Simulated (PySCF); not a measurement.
# C7H6N2O: runs on many settings, part 2 of 2

PySCF 2.14.0. Atoms count from 0. Earlier steps stand in the parts before.

## (4) Indirect couplings: PBE0/def2-SVPD

Job settings and geometry (Å):

```
{"job": {"kind": "j", "xc": "PBE0", "basis": "def2-SVPD"}, "charge": 0, "multiplicity": 1}
N     -3.156152     0.886449     1.313944
C     -2.251491     0.723479     0.636041
C     -1.099355     0.503878    -0.203643
C     -0.870691    -0.981560    -0.507121
C      0.608568    -1.103953    -0.795073
O      1.153599    -2.003526    -1.360109
C      1.299436     0.160596    -0.252558
C      2.409453    -0.175757     0.603448
N      3.263826    -0.438812     1.314018
C      0.205689     0.944731     0.484377
H     -1.242720     1.061196    -1.136990
H     -1.087615    -1.594497     0.373545
H     -1.469715    -1.363045    -1.333568
H      1.687938     0.714000    -1.116005
H      0.357651     2.021917     0.430676
H      0.183980     0.653848     1.537605
```

Method: PBE0/def2-SVPD indirect spin-spin coupling, non-relativistic, gas phase.

Standard output:

```text
coarse grid: 14536 points
cycle   1  E = -453.9445327994  dE =  1.727e+00  |g| = 9.236e-01  |ddm| = 6.385e+00
cycle   2  E = -453.0809934807  dE =  8.635e-01  |g| = 2.246e+00  |ddm| = 4.930e+00
cycle   3  E = -454.1337398457  dE = -1.053e+00  |g| = 1.207e-01  |ddm| = 3.932e+00
cycle   4  E = -454.1358565131  dE = -2.117e-03  |g| = 7.994e-02  |ddm| = 3.226e-01
cycle   5  E = -454.1371876480  dE = -1.331e-03  |g| = 3.159e-02  |ddm| = 1.540e-01
cycle   6  E = -454.1373851177  dE = -1.975e-04  |g| = 7.552e-03  |ddm| = 4.637e-02
cycle   7  E = -454.1373966306  dE = -1.151e-05  |g| = 2.351e-03  |ddm| = 1.505e-02
cycle   8  E = -454.1373975921  dE = -9.615e-07  |g| = 1.222e-03  |ddm| = 5.475e-03
final grid: 143880 points
cycle   9  E = -454.2047684512  dE = -2.672e-05  |g| = 1.201e-02  |ddm| = 1.505e-01
cycle  10  E = -454.2046849540  dE =  8.350e-05  |g| = 2.397e-02  |ddm| = 4.837e-02
cycle  11  E = -454.2047974434  dE = -1.125e-04  |g| = 1.963e-03  |ddm| = 3.222e-02
cycle  12  E = -454.2047982218  dE = -7.783e-07  |g| = 5.988e-04  |ddm| = 3.459e-03
cycle  13  E = -454.2047982878  dE = -6.607e-08  |g| = 2.386e-04  |ddm| = 9.958e-04
cycle  14  E = -454.2047982999  dE = -1.209e-08  |g| = 6.212e-05  |ddm| = 4.637e-04
cycle  15  E = -454.2047983008  dE = -8.771e-10  |g| = 1.822e-05  |ddm| = 1.727e-04
converged SCF energy = -454.2047983008

Indirect spin-spin couplings (Hz)
  i      j    bonds     total        FC       PSO       DSO        SD
  0 N   10 H    3     -3.095    -2.996    -0.290     0.191         -
  0 N   11 H    4      0.158     0.065     0.060     0.033         -
  0 N   12 H    4      0.189     0.149    -0.053     0.094         -
  0 N   14 H    4      0.207     0.158    -0.040     0.089         -
  0 N   15 H    4      0.180     0.091     0.058     0.031         -
  1 C   10 H    2    -16.774   -16.689    -0.176     0.091         -
  1 C   11 H    3      7.285     7.142    -0.170     0.313         -
  1 C   12 H    3      0.743     0.730    -0.005     0.018         -
  1 C   13 H    4     -0.770    -0.739     0.173    -0.205         -
  1 C   14 H    3      0.843     0.816    -0.024     0.050         -
  1 C   15 H    3      5.973     5.826    -0.178     0.326         -
  2 C   10 H    1    172.348   170.685     0.473     1.190         -
  2 C   11 H    2     -8.205    -8.224    -0.015     0.034         -
  2 C   12 H    2     -4.256    -4.273     0.046    -0.029         -
  2 C   13 H    3     -0.070    -0.094     0.018     0.006         -
  2 C   14 H    2     -6.065    -6.117     0.057    -0.004         -
  2 C   15 H    2     -7.806    -7.869     0.003     0.061         -
  3 C   10 H    2     -8.104    -8.113     0.001     0.009         -
  3 C   11 H    1    163.969   162.313     0.599     1.057         -
  3 C   12 H    1    179.187   177.688     0.503     0.996         -
  3 C   13 H    3     -0.996    -0.881     0.094    -0.210         -
  3 C   14 H    3      5.349     5.470     0.279    -0.401         -
  3 C   15 H    3      0.974     0.963    -0.023     0.033         -
  4 C   10 H    3      0.161     0.190    -0.152     0.122         -
  4 C   11 H    2    -13.767   -13.855    -0.124     0.213         -
  4 C   12 H    2     -8.503    -8.319    -0.268     0.084         -
  4 C   13 H    2    -12.914   -13.034    -0.114     0.234         -
  4 C   14 H    3      9.263     9.418     0.115    -0.269         -
  4 C   15 H    3     -0.049     0.048    -0.155     0.059         -
  5 O   10 H    4      0.410     0.180     0.090     0.140         -
  5 O   11 H    3     -5.506    -5.710     0.081     0.124         -
  5 O   12 H    3     -2.559    -3.023     0.412     0.052         -
  5 O   13 H    3     -3.968    -4.112     0.069     0.075         -
  5 O   15 H    4      0.341     0.017     0.146     0.178         -
  6 C   10 H    3      0.719     0.662    -0.027     0.083         -
  6 C   11 H    3     -0.817    -0.733     0.008    -0.092         -
  6 C   12 H    3      3.220     3.349     0.183    -0.311         -
  6 C   13 H    1    166.539   164.783     0.527     1.229         -
  6 C   14 H    2     -5.689    -5.715     0.019     0.007         -
  6 C   15 H    2     -7.941    -7.969    -0.044     0.071         -
  7 C   10 H    4     -0.685    -0.652     0.179    -0.212         -
  7 C   11 H    4      0.391     0.372     0.006     0.012         -
  7 C   12 H    4     -1.000    -0.935     0.220    -0.285         -
  7 C   13 H    2    -21.810   -21.726    -0.201     0.117         -
  7 C   14 H    3      1.024     1.017     0.016    -0.009         -
  7 C   15 H    3      7.845     7.670    -0.199     0.375         -
  8 N   13 H    3     -3.446    -3.348    -0.287     0.189         -
  8 N   14 H    4      0.195     0.154    -0.058     0.100         -
  8 N   15 H    4      0.182     0.075     0.090     0.017         -
  9 C   10 H    2     -8.261    -8.294     0.031     0.003         -
  9 C   11 H    3      0.633     0.651    -0.026     0.008         -
  9 C   12 H    3      9.005     9.125     0.278    -0.398         -
  9 C   13 H    2     -7.626    -7.610    -0.001    -0.015         -
  9 C   14 H    1    179.245   177.855     0.420     0.970         -
  9 C   15 H    1    173.642   172.216     0.378     1.048         -
 10 H   11 H    3      8.906     9.606     1.753    -2.453         -
 10 H   12 H    3      5.754     5.587    -0.170     0.336         -
 10 H   14 H    3      5.355     5.190    -0.160     0.325         -
 10 H   15 H    3      8.868     9.568     1.739    -2.438         -
 11 H   12 H    2    -18.724   -18.484     1.543    -1.784         -
 11 H   13 H    4     -1.393    -0.865     1.341    -1.869         -
 11 H   14 H    4     -0.829    -0.373     1.275    -1.731         -
 12 H   13 H    4      0.312     0.598     0.769    -1.055         -
 12 H   14 H    4      0.721     1.170     1.296    -1.744         -
 12 H   15 H    4     -0.875    -0.417     1.265    -1.723         -
 13 H   14 H    3      7.242     7.043    -0.248     0.448         -
 13 H   15 H    3      8.466     9.135     1.657    -2.326         -
 14 H   15 H    2    -14.873   -14.577     1.501    -1.798         -
```

It took 56 s on 1 thread of Arm Neoverse V1, shared host; peak memory 0.97 GiB.

The basis is not made for couplings: without tight functions at the nuclei these values are rough.

In short: J(C9,H14) 179.2 Hz, J(C3,H12) 179.2 Hz, J(C9,H15) 173.6 Hz.

## (5) Indirect couplings: M06-2X/6-31G-J

Same as in step 4 but for these lines:

```diff
@@ -1,2 +1,2 @@
-{"job": {"kind": "j", "xc": "PBE0", "basis": "def2-SVPD"}, "charge": 0, "multiplicity": 1}
+{"job": {"kind": "j", "xc": "M06-2X", "basis": "6-31G-J", "scf": {"conv": 0.001, "max_cycle": 81}, "grid": 0}, "charge": 0, "multiplicity": 1}
 N     -3.156152     0.886449     1.313944
```

Method: M06-2X/6-31G-J.

Standard output:

```text
NotImplementedError: meta-GGA kernel
```

Run time: 3.5 s. Hardware: 1 thread of Arm Neoverse V1, shared host; peak memory 0.68 GiB.

Diagnosis: This response code has no terms for the kinetic-energy density, so it refuses meta-GGA functionals here. Cure: take a GGA or a hybrid, or another code.

## (6) Side by side: spin-spin couplings

Couplings (Hz), with basis size and wall time:

| run | C9–H14 | C3–H12 | C9–H15 | C2–H10 | C6–H13 | C3–H11 | C7–H13 | functions | time |
| --- | --- | --- | --- | --- | --- | --- | --- | --- | --- |
| B97-2/def2-SVPD | 168.6 | 168.4 | 162.8 | 160.8 | 154.7 | 153.0 | -19.5 | 251 | 47 s |
| PBE0/def2-SVPD | 179.2 | 179.2 | 173.6 | 172.3 | 166.5 | 164.0 | -21.8 | 251 | 56 s |

## (7) Outcome

This closing draws on all 2 parts.

| quantity | value |
| --- | --- |
| largest coupling of the table (B97-2/def2-SVPD) | ¹J(C,H) C9–H14, 168.6 Hz |
| range of J(C9,H14), mean over like pairs | 168.6 to 179.2 Hz |
| property runs in this session | 4, of which 1 failed and 1 gave unsound results |

What this shows: Single values in the summary come from the first run of each kind that ended normally (B97-2/def2-SVPD), which need not be the best level. In the run at B97-2/def2-SVPD, the largest coupling of the table is C9–H14, 168.6 Hz, of which the Fermi-contact term gives 167.2 Hz. Couplings across rotatable bonds belong to this one conformer; where others are populated, the observed values are averages. The coupling C9–H14, as a mean over pairs of its kind, runs from 168.6 Hz (B97-2/def2-SVPD) to 179.2 Hz (PBE0/def2-SVPD). Couplings from bases without tight functions are rough.
